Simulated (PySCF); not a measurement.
**One shape, several levels: C2H3ClGe (SMILES C#[C][GeH2][Cl])**

Wanted: a comparison of 6 runs (HF/3-21G, HF/def2-SVP, B3LYP/6-31G*, PBE0/def2-SVP, PBE/cc-pVTZ, CCSD(T)/STO-3G) of C2H3ClGe. 

The calculation is run with PySCF 2.14.0.

**1. Starting point**

C2H3ClGe has 7 atoms, charge 0, and is taken as a singlet. SMILES: `C#[C][GeH2][Cl]`. Geometry: relaxed at PBE0-D4/def2-TZVP.

Bond lengths: C1–C2 1.204 Å, C2–Ge3 1.891 Å, Ge3–Cl4 2.150 Å, C1–H5 1.066 Å, Ge3–H6 1.529 Å, Ge3–H7 1.529 Å. Angles: C1–C2–Ge3 179.2°, C2–Ge3–Cl4 107.9°, C2–C1–H5 179.7°, C2–Ge3–H6 110.3°, C2–Ge3–H7 110.3°, Cl4–Ge3–H6 107.4°, Cl4–Ge3–H7 107.4°, H6–Ge3–H7 113.3°.

**2. Energy and gradient at HF/3-21G (run 1)**

Input file job.py:

```python
import pyscf.grad
from pyscf import gto, scf

molecule = gto.M(
    atom=[
    ('C', (1.207100, -1.477600, 0.742500)),
    ('C', (0.532700, -0.574200, 0.318700)),
    ('Ge', (-0.509000, 0.860300, -0.338400)),
    ('Cl', (-2.237200, 0.030500, -1.312700)),
    ('H', (1.800400, -2.281100, 1.115500)),
    ('H', (-1.008200, 1.727200, 0.818500)),
    ('H', (0.275300, 1.646800, -1.389700)),
],
    spin=0,
    max_memory=1860,
    basis='3-21g',
    verbose=4,
    charge=0,
)

mf = scf.RHF(molecule)
mf.conv_tol = 1e-10
mf.kernel()
if not mf.converged:
    mf = mf.newton().run(mf.mo_coeff, mf.mo_occ)

energy = mf.e_tot
print(f'total energy: {energy:.8f} hartree')
grad = mf.Gradients().kernel()
dip = mf.dip_moment()
pop, q = mf.mulliken_pop()
```

On the command line:

```bash
$ OMP_NUM_THREADS=1 python job.py
```

Output:

```text
PySCF version 2.14.0

[... 65 lines left out ...]
converged SCF energy = -2599.68355502442
total energy: -2599.68355502 hartree
[... 13 lines left out ...]
Dipole moment(X, Y, Z, Debye):  2.92156,  0.72862,  1.67059
[... 28 lines left out ...]
pop of  2 Ge 3py          1.98534
pop of  2 Ge 3pz          1.98583
pop of  2 Ge 4px          0.45414
pop of  2 Ge 4py          0.49623
pop of  2 Ge 4pz          0.55335
pop of  2 Ge 5px          0.03721
pop of  2 Ge 5py          0.06310
pop of  2 Ge 5pz          0.12093
pop of  2 Ge 3dxy         1.98460
pop of  2 Ge 3dyz         1.98909
pop of  2 Ge 3dz^2        1.99459
pop of  2 Ge 3dxz         1.99122
pop of  2 Ge 3dx2-y2      1.99553
pop of  3 Cl 1s           1.99860
pop of  3 Cl 2s           1.95905
pop of  3 Cl 3s           1.10631
pop of  3 Cl 4s           0.95401
pop of  3 Cl 2px          1.96648
pop of  3 Cl 2py          1.96978
pop of  3 Cl 2pz          1.96942
pop of  3 Cl 3px          0.94785
pop of  3 Cl 3py          1.03885
pop of  3 Cl 3pz          1.03156
pop of  3 Cl 4px          0.79272
pop of  3 Cl 4py          0.89010
pop of  3 Cl 4pz          0.87492
pop of  4 H 1s            0.45146
pop of  4 H 2s            0.20103
pop of  5 H 1s            0.41338
pop of  5 H 2s            0.75002
pop of  6 H 1s            0.41340
pop of  6 H 2s            0.75000
 ** Mulliken atomic charges  **
charge of    0C =     -0.39653
charge of    1C =     -0.47935
charge of    2Ge =      1.35482
charge of    3Cl =     -0.49965
charge of    4H =      0.34751
charge of    5H =     -0.16340
charge of    6H =     -0.16340
```

Run time: 4.2 s. Hardware: 1 thread of Intel Xeon at 2.70GHz, shared host; peak memory 0.13 GiB.

**3. Energy and forces at HF/def2-SVP (run 2)**

Input file job.py:

```python
from pyscf import gto, scf

mol = gto.M(
    atom='''
C        1.207100      -1.477600       0.742500
C        0.532700      -0.574200       0.318700
Ge      -0.509000       0.860300      -0.338400
Cl      -2.237200       0.030500      -1.312700
H        1.800400      -2.281100       1.115500
H       -1.008200       1.727200       0.818500
H        0.275300       1.646800      -1.389700
''',
    max_memory=1860,
    spin=0,
    charge=0,
    verbose=4,
    basis='def2-svp',
)

hf = scf.RHF(mol)
hf.conv_tol = 1e-10
hf.kernel()
if not hf.converged:
    hf = hf.newton().run(hf.mo_coeff, hf.mo_occ)

etot = hf.e_tot
print(f'total energy: {etot:.8f} hartree')
grad = hf.nuc_grad_method().kernel()
hf.analyze()
```

On the command line:

```bash
$ OMP_NUM_THREADS=1 python job.py
```

Output:

```text
PySCF version 2.14.0

[... 66 lines left out ...]
total energy: -2611.86193138 hartree
[... 24 lines left out ...]
MO #3   energy= -52.1761858666407  occ= 2
[... 8 lines left out ...]
MO #12  energy= -8.01358437142409  occ= 2
[... 8 lines left out ...]
MO #21  energy= -1.68216407406177  occ= 2
[... 8 lines left out ...]
MO #30  energy= -0.44500783978572  occ= 2
[... 8 lines left out ...]
MO #39  energy= 0.271704833843279  occ= 0
[... 8 lines left out ...]
MO #48  energy= 0.631672455968063  occ= 0
[... 8 lines left out ...]
MO #57  energy= 0.996430611224898  occ= 0
[... 8 lines left out ...]
MO #66  energy= 1.25652127519872   occ= 0
[... 8 lines left out ...]
MO #75  energy= 1.84067651213278   occ= 0
[... 8 lines left out ...]
MO #84  energy= 2.34729860596449   occ= 0
[... 8 lines left out ...]
MO #93  energy= 4.04221870038266   occ= 0
[... 64 lines left out ...]
pop of  3 Cl 3s           1.86758
pop of  3 Cl 4s           0.00128
pop of  3 Cl 2px          1.99999
pop of  3 Cl 2py          2.00000
pop of  3 Cl 2pz          2.00000
pop of  3 Cl 3px          1.69409
pop of  3 Cl 3py          1.89102
pop of  3 Cl 3pz          1.87161
pop of  3 Cl 4px          0.00061
pop of  3 Cl 4py          0.00069
pop of  3 Cl 4pz          0.00077
pop of  3 Cl 3dxy         0.00305
pop of  3 Cl 3dyz         0.00114
pop of  3 Cl 3dz^2        0.00114
pop of  3 Cl 3dxz         0.00385
pop of  3 Cl 3dx2-y2      0.00250
pop of  4 H 1s            0.82557
pop of  4 H 2s            0.01360
pop of  4 H 2px           0.00082
pop of  4 H 2py           0.00144
pop of  4 H 2pz           0.00038
pop of  5 H 1s            1.09280
pop of  5 H 2s            0.00299
pop of  5 H 2px           0.00063
pop of  5 H 2py           0.00129
pop of  5 H 2pz           0.00247
pop of  6 H 1s            1.09283
pop of  6 H 2s            0.00299
pop of  6 H 2px           0.00109
pop of  6 H 2py           0.00106
pop of  6 H 2pz           0.00224
 ** Mulliken atomic charges  **
charge of    0C =     -0.11033
charge of    1C =     -0.30226
charge of    2Ge =      0.79407
charge of    3Cl =     -0.33930
charge of    4H =      0.15820
charge of    5H =     -0.10018
charge of    6H =     -0.10020
Dipole moment(X, Y, Z, Debye):  1.91990,  0.42097,  1.09978
```

It took 12 s on 1 thread of Intel Xeon at 2.70GHz, shared host; peak memory 0.19 GiB.

Run 3 isn't shown in full; the table further down has it.

**4. Energy and gradient at PBE0/def2-SVP (run 4)**

Input file run.py:

```python
# C#[C][GeH2][Cl]
from pyscf import gto, dft

mol = gto.Mole()
mol.atom = '''
C      2.281088    -2.792259     1.403122
C      1.006657    -1.085081     0.602256
Ge    -0.961871     1.625731    -0.639483
Cl    -4.227695     0.057637    -2.480643
H      3.402263    -4.310654     2.107989
H     -1.905222     3.263935     1.546741
H      0.520242     3.112001    -2.626152
'''
mol.max_memory = 1860
mol.unit = 'bohr'
mol.verbose = 4
mol.basis = 'def2-svp'
mol.build()

mf = dft.RKS(mol)
mf.xc = 'pbe0'
mf.conv_tol = 1e-10
mf.grids.level = 5
mf.kernel()
if not mf.converged:
    mf = mf.newton().run(mf.mo_coeff, mf.mo_occ)

e_final = mf.e_tot
print(f'total energy: {e_final:.8f} hartree')
grad = mf.nuc_grad_method().kernel()
mf.analyze()
```

On the command line:

```bash
$ OMP_NUM_THREADS=1 python run.py
```

Output:

```text
PySCF version 2.14.0

[... 75 lines left out ...]
total energy: -2614.20996831 hartree
[... 25 lines left out ...]
MO #3   energy= -49.9427273004611  occ= 2
[... 8 lines left out ...]
MO #12  energy= -7.25155681509417  occ= 2
[... 8 lines left out ...]
MO #21  energy= -1.27696205527387  occ= 2
[... 8 lines left out ...]
MO #30  energy= -0.323966333051557 occ= 2
[... 8 lines left out ...]
MO #39  energy= 0.130012265009124  occ= 0
[... 8 lines left out ...]
MO #48  energy= 0.471061763631869  occ= 0
[... 8 lines left out ...]
MO #57  energy= 0.764632287574762  occ= 0
[... 8 lines left out ...]
MO #66  energy= 1.00655118896441   occ= 0
[... 8 lines left out ...]
MO #75  energy= 1.58411770090976   occ= 0
[... 8 lines left out ...]
MO #84  energy= 2.06033610716676   occ= 0
[... 8 lines left out ...]
MO #93  energy= 3.66569443259445   occ= 0
[... 64 lines left out ...]
pop of  3 Cl 3s           1.87682
pop of  3 Cl 4s           0.00168
pop of  3 Cl 2px          1.99993
pop of  3 Cl 2py          1.99995
pop of  3 Cl 2pz          1.99994
pop of  3 Cl 3px          1.66305
pop of  3 Cl 3py          1.87614
pop of  3 Cl 3pz          1.85590
pop of  3 Cl 4px          0.00087
pop of  3 Cl 4py          0.00059
pop of  3 Cl 4pz          0.00066
pop of  3 Cl 3dxy         0.00255
pop of  3 Cl 3dyz         0.00101
pop of  3 Cl 3dz^2        0.00110
pop of  3 Cl 3dxz         0.00310
pop of  3 Cl 3dx2-y2      0.00215
pop of  4 H 1s            0.82168
pop of  4 H 2s            0.01197
pop of  4 H 2px           0.00071
pop of  4 H 2py           0.00113
pop of  4 H 2pz           0.00042
pop of  5 H 1s            1.04156
pop of  5 H 2s            0.00468
pop of  5 H 2px           0.00055
pop of  5 H 2py           0.00090
pop of  5 H 2pz           0.00177
pop of  6 H 1s            1.04158
pop of  6 H 2s            0.00468
pop of  6 H 2px           0.00079
pop of  6 H 2py           0.00074
pop of  6 H 2pz           0.00169
 ** Mulliken atomic charges  **
charge of    0C =     -0.12458
charge of    1C =     -0.25146
charge of    2Ge =      0.59617
charge of    3Cl =     -0.28528
charge of    4H =      0.16409
charge of    5H =     -0.04946
charge of    6H =     -0.04948
Dipole moment(X, Y, Z, Debye):  1.67686,  0.41536,  0.95877
```

Run time: 29 s. Hardware: 1 thread of Intel Xeon at 2.70GHz, shared host; peak memory 0.91 GiB.

Run 5 isn't shown in full; the table further down has it.

**5. The energy at CCSD(T)/STO-3G (run 6)**

Input file input.py:

```python
# C#[C][GeH2][Cl]
from pyscf import gto, cc

mol = gto.M(
    atom='''
C      1.207100    -1.477600     0.742500
C      0.532700    -0.574200     0.318700
Ge    -0.509000     0.860300    -0.338400
Cl    -2.237200     0.030500    -1.312700
H      1.800400    -2.281100     1.115500
H     -1.008200     1.727200     0.818500
H      0.275300     1.646800    -1.389700
''',
    basis='sto-3g',
    charge=0,
    verbose=4,
    max_memory=1860,
)

mf = mol.RHF()
mf.conv_tol = 1e-10
mf.kernel()
if not mf.converged:
    mf = mf.newton().run(mf.mo_coeff, mf.mo_occ)

mycc = cc.CCSD(mf, frozen=16)
mycc.kernel()
e_t = mycc.ccsd_t()
etot = mycc.e_tot + e_t
print(f'total energy: {etot:.8f} hartree')
mf.analyze()
```

On the command line:

```bash
$ OMP_NUM_THREADS=1 python input.py
```

Output:

```text
PySCF version 2.14.0

[... 92 lines left out ...]
Total Energy =                       -2582.880700155279555
[... 4 lines left out ...]
DFT Exchange-Correlation Energy =     -117.764697119480616
[... 6 lines left out ...]
MO #5   energy= -45.5507933495706  occ= 2
[... 4 lines left out ...]
MO #10  energy= -7.77005392253217  occ= 2
[... 4 lines left out ...]
MO #15  energy= -4.60679221414612  occ= 2
[... 4 lines left out ...]
MO #20  energy= -0.749243891944932 occ= 2
[... 4 lines left out ...]
MO #25  energy= -0.648068796905349 occ= 2
[... 4 lines left out ...]
MO #30  energy= -0.376380457605755 occ= 2
[... 4 lines left out ...]
MO #35  energy= 0.400160864431484  occ= 0
[... 4 lines left out ...]
MO #40  energy= 1.3990918019808    occ= 0
[... 11 lines left out ...]
pop of  1 C 2pz           1.00691
pop of  2 Ge 1s           2.00000
pop of  2 Ge 2s           1.99993
pop of  2 Ge 3s           1.99996
pop of  2 Ge 4s           1.09940
pop of  2 Ge 2px          1.99999
pop of  2 Ge 2py          1.99999
pop of  2 Ge 2pz          1.99999
pop of  2 Ge 3px          1.99878
pop of  2 Ge 3py          1.99884
pop of  2 Ge 3pz          1.99884
pop of  2 Ge 4px          0.68818
pop of  2 Ge 4py          0.77193
pop of  2 Ge 4pz          0.80912
pop of  2 Ge 3dxy         1.98549
pop of  2 Ge 3dyz         1.98366
pop of  2 Ge 3dz^2        1.99545
pop of  2 Ge 3dxz         1.98739
pop of  2 Ge 3dx2-y2      1.99649
pop of  3 Cl 1s           2.00000
pop of  3 Cl 2s           1.99989
pop of  3 Cl 3s           1.92821
pop of  3 Cl 2px          1.99978
pop of  3 Cl 2py          1.99994
pop of  3 Cl 2pz          1.99992
pop of  3 Cl 3px          1.62061
pop of  3 Cl 3py          1.89515
pop of  3 Cl 3pz          1.86477
pop of  4 H 1s            0.92185
pop of  5 H 1s            1.09018
pop of  6 H 1s            1.09020
 ** Mulliken atomic charges  **
charge of    0C =     -0.06862
charge of    1C =     -0.20746
charge of    2Ge =      0.68657
charge of    3Cl =     -0.30826
charge of    4H =      0.07815
charge of    5H =     -0.09018
charge of    6H =     -0.09020
Dipole moment(X, Y, Z, Debye):  2.29533,  1.29023,  1.28715
```

Run time: 2 s. Hardware: 1 thread of Intel Xeon at 2.70GHz, shared host; peak memory 0.12 GiB.

**6. Overview of the runs**

```csv
run,level,integration grid,task,energy (Eh),dipole moment (D) of the reference,HOMO energy (eV),LUMO energy (eV),wall time
1,HF/3-21G,–,gradient,-2599.683555,3.44,-11.42,2.53,4.2 s
2,HF/def2-SVP,–,gradient,-2611.861931,2.25,-11.28,2.92,12 s
3,B3LYP/6-31G* (spherical functions),5,gradient,-2614.935044,2.28,-7.99,-0.88,45 s
4,PBE0/def2-SVP,5,gradient,-2614.209968,1.98,-8.43,-0.66,29 s
5,PBE/cc-pVTZ,5,gradient,-2614.661731,1.90,-7.25,-1.74,2.7 min
6,CCSD(T)/STO-3G,–,energy,-2583.098192,2.93,-9.35,7.54,2 s
```

**7. What came out**

| quantity | value |
| --- | --- |
| run 6: total energy | -2583.09819 Eh |
| run 6: dipole moment (Hartree–Fock density) | 2.93 D |
| run 6: HOMO energy (Hartree–Fock orbitals) | -9.35 eV |
| run 6: LUMO energy (Hartree–Fock orbitals) | 7.54 eV |
| run 6: HOMO–LUMO gap (Hartree–Fock orbitals) | 16.89 eV |
| run 6: correlation energy (16 core orbitals frozen) | -217.5 mEh |
| run 6: (T) correction | -1.91 mEh |
| run 6: T1 diagnostic | 0.004 |

What this shows: Over runs 1, 2, 3, 4, 5 the dipole moment (its size) runs from 1.90 D (PBE/cc-pVTZ) to 3.44 D (HF/3-21G). The two ends differ in method and basis. Over runs 1, 2, 3, 4, 5 the HOMO–LUMO gap runs from 5.51 eV (PBE/cc-pVTZ) to 14.20 eV (HF/def2-SVP). Totals of different functionals can't be ranked against each other. In run 6 the basis is minimal, so the values are rough. All runs together took 4.2 min, the longest 2.7 min.
